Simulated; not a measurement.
# Co2Te2Mo2O: the cost of one run

Program: an electronic-structure code. Level of theory: DFT, PBE, with U_eff = 4.1 eV on Co d, collinear spin, plane waves, PAW. These are calculated values, not measurements.

## 1. The structure

Cell: a = 5.540 Å, b = 5.224 Å, c = 9.187 Å, α = 90.35°, β = 90.59°, γ = 91.82°. Nearest neighbours (Å): Mo1: 1 O at 3.12, 2 Co at 3.25 to 3.31; Mo2: 2 Co at 3.10 to 3.45; Te3: 2 O at 2.94 to 3.66, 1 Te at 3.32, 3 Co at 3.47 to 3.58; Te4: 2 O at 3.18 to 3.33, 1 Te at 3.32, 2 Co at 3.37 to 3.45; Co5: 4 Mo at 3.10 to 3.81, 4 Te at 3.47 to 3.89; Co6: 4 Mo at 3.25 to 3.75, 4 Te at 3.37 to 3.86, 4 O at 3.59 to 4.02; O7: 4 Te at 2.94 to 3.66, 2 Mo at 3.12 to 3.77, 2 Co at 3.59 to 3.78.

Structure file:

```xyz
7
Lattice="5.5394 -0.0873 -0.0285 -0.0841 5.2235 -0.0164 -0.0481 -0.0286 9.1867" Properties=species:S:1:pos:R:3 pbc="T T T"
Mo    5.4275    5.0420    5.0074
Mo    2.7870    2.6503    4.1147
Te    5.2641    5.0577    0.0253
Te    2.8201    2.7450    8.9564
Co    0.2170    2.6206    2.3903
Co    2.7150    0.0724    6.7832
O    -0.0476    2.9549    7.2687
```

The cell carries a charge of -1 e on a uniform background.

It is a restart: the density comes from an earlier run on this cell. That solution has Mo1 up, Mo2 down, Co5 down, Co6 up, O7 down. It was the lowest of 6 states met in 9 starts.

## 2. Self-consistent run

The input, input.yaml:

```yaml
crystal:
  lattice:
    - [5.539402, -0.087319, -0.02849]
    - [-0.084135, 5.223474, -0.016365]
    - [-0.048052, -0.028646, 9.186708]
  atoms:
    - { symbol: Mo, position: [0.999537, 0.984989, 0.549925] }
    - { symbol: Mo, position: [0.514896, 0.518466, 0.450422] }
    - { symbol: Te, position: [0.965327, 0.98444, 0.007498] }
    - { symbol: Te, position: [0.52578, 0.539668, 0.977524] }
    - { symbol: Co, position: [0.049088, 0.50395, 0.261238] }
    - { symbol: Co, position: [0.496947, 0.026217, 0.739964] }
    - { symbol: O, position: [0.006937, 0.570151, 0.792257] }
kpoints:
  mp_grid: { grid: [3, 4, 2], shift: [0.5, 0.5, 0.5] }
magnetization:
  spin_polarized: true
scf:
  occupations: { method: fermi_dirac }
  lower_state_search: "off"
  max_iter: 200
hamiltonian:
  pseudopotentials: { kind: paw }
  xc: pbe
  hubbard:
    projectors: all-electron-ortho-atomic
    sites: [{ species: Co, l: d, u_eff: 4.1 }]
total_charge: -1
basis:
  ecutwfc: 420
  fft_grid_basis: typed
output:
  forces: true
  stress: true
  eigenvalues: true
  populations: true
  elf: true
  write_potential: true
  volumetric_format: npy
  dos:
    e_range: [-12, 8]
    de: 0.05
    projected: { site_lists: { Co: [Co], Mo: [Mo], O: [O], Te: [Te] } }
    method: { smearing: { sigma: 0.1, scheme: gaussian } }
  write_density: true
checkpoint:
  read: saved_state
```

The run is started by

```sh
dft run input.yaml --threads 1 --pin off --max-ram 2560MiB --backend cpu --events-out ev --progress --plain --runs-dir out
```

Q: Estimate wall time and peak memory on 1 thread of AMD EPYC 7R43 (Zen 3), shared host.

About 3.2 min, with a peak of 0.83 GiB.
